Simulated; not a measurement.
**CASSCF(4,5)/def2-mTZVP run of RbI (SMILES [Rb][I])**

Aim: the vertical ionisation energy of RbI at CASSCF(4,5)/def2-mTZVP, from 2 runs. 

The calculation is run with an electronic-structure code.

4 further runs of the same task are left out: 1 that didn't finish, 3 set aside as unsound or not needed.

## (1) The structure to begin with

RbI has 2 atoms, charge 0, and is taken as a singlet. SMILES: `[Rb][I]`. Geometry: the measured bond length.

Bond lengths: Rb1–I2 3.177 Å.

## (2) Energy and forces at CASSCF(4,5)/def2-mTZVP

The input, molecule.yaml:

```yaml
crystal:
  periodic: [false, false, false]
  atoms:
    - symbol: Rb
      position_ang: [0.000000, 0.000000, 0.000000]
    - symbol: I
      position_ang: [0.000000, 0.000000, 3.176879]
basis:
  gaussian:
    orbitals: def2-mTZVP
hamiltonian:
  pseudopotentials: {relativity: none}
correlation:
  active_space: {window: {electrons: 4, orbitals: 5}}
  frozen_orbitals: {I: 18, Rb: 14}
output: {forces: true}
```

Launch:

```sh
$ dft run molecule.yaml --threads 1 --pin off --max-ram 2610MiB --events-out events.jsonl --progress --plain --runs-dir runs
```

What it wrote:

```text
Warning: RAYON_NUM_THREADS=1 ignored (pool sized by the plan → 1); use --threads N
Functional definition: HF
  name "HF"
  exchange = exact_x
  correlation = 0
676 factors; integrals over basis functions are off by at most 3.3e-4 eV
mean field evaluation 1: about -8719.7457 eV, gradient 1.3e1 eV
mean field evaluation 2: about -8719.7561 eV, gradient 1.3e1 eV
mean field evaluation 4: about -8720.4255 eV, gradient 6.3e-1 eV
mean field evaluation 8: about -8720.4288 eV, gradient 1.9e-3 eV
mean field -8720.42883754 eV, -320.4698488607 hartree, gradient 1.1e-6 eV, S^2 0.000000; 0 other end points of the search recorded, 0 dependent functions left out
reference -8720.42883754 eV, -320.4698488607 hartree; 17, 17 occupied and 52, 52 virtual orbitals, 676 factors
state -8721.22128516 eV, -320.4989707736 hartree
the calculation of the forces begins
Total energy: -8721.22128516 eV, -320.4989707736 hartree
Atom 0 at     0.000000     0.000000     0.000000 Å, force    -0.000000     0.000000    -0.548210 eV/Å
Atom 1 at     0.000000     0.000000     3.176879 Å, force     0.000000    -0.000000     0.548210 eV/Å
Dipole moment:     0.010854    -0.000042    -2.533309 e Å
```

Wall time 8.4 s (1 thread of Arm Neoverse V1, shared host).

## (3) The doublet cation

The input, molecule.yaml:

```yaml
crystal:
  periodic: [false, false, false]
  atoms:
    - symbol: Rb
      position_ang: [0.000000, 0.000000, 0.000000]
    - symbol: I
      position_ang: [0.000000, 0.000000, 3.176879]
basis:
  gaussian:
    orbitals: def2-mTZVP
correlation:
  active_space: {window: {electrons: 3, orbitals: 5}}
  frozen_orbitals: {I: 18, Rb: 14}
magnetization:
  spin_polarized: false
  initial_magnetization: 1
output: {forces: true}
total_charge: 1
hamiltonian:
  pseudopotentials: {relativity: none}
```

Launch:

```sh
$ dft run molecule.yaml --threads 1 --pin off --max-ram 2610MiB --events-out events.jsonl --progress --plain --runs-dir runs
```

What it wrote, cut to the lines that bear on the results:

```text
Warning: RAYON_NUM_THREADS=1 ignored (pool sized by the plan → 1); use --threads N
[... 2 set-up lines as earlier in the session ...]
[...]
676 factors; integrals over basis functions are off by at most 3.3e-4 eV
[...]
mean field -8713.69537314 eV, -320.2223986080 hartree, gradient 5.9e-6 eV, S^2 0.750000; 10 other end points of the search recorded, 0 dependent functions left out
reference -8713.69537314 eV, -320.2223986080 hartree; 17, 16 occupied and 52, 53 virtual orbitals, 676 factors
state -8714.17536278 eV, -320.2400379021 hartree
the orbitals are reached from a further start. From the first start the search ends at -8714.15794883 eV, -320.2393979510 hartree
[...]
Total energy: -8714.17536278 eV, -320.2400379021 hartree
Atom 0 at     0.000000     0.000000     0.000000 Å, force    -0.000000    -0.000000    -1.512270 eV/Å
Atom 1 at     0.000000     0.000000     3.176879 Å, force     0.000000     0.000000     1.512270 eV/Å
Dipole moment:     0.000000     0.000000    -1.492502 e Å
```

Wall time 14 s (1 thread of Arm Neoverse V1, shared host).

## (4) Results

At CASSCF(4,5)/def2-mTZVP:

```
                                          quantity          value
                         singlet RbI: total energy  -320.49897 Eh
   singlet RbI: dipole moment (correlated density)        12.17 D
             singlet RbI: largest force on an atom     0.548 eV/Å
                      doublet cation: total energy  -320.24004 Eh
          doublet cation: largest force on an atom     1.512 eV/Å
vertical ionisation energy (to the doublet cation)       7.046 eV
```

In words: Removing an electron at fixed nuclei costs 7.05 eV (680 kJ/mol). The largest force (singlet RbI) is 0.55 eV/Å: the shape isn't a stationary point for this species at this level.
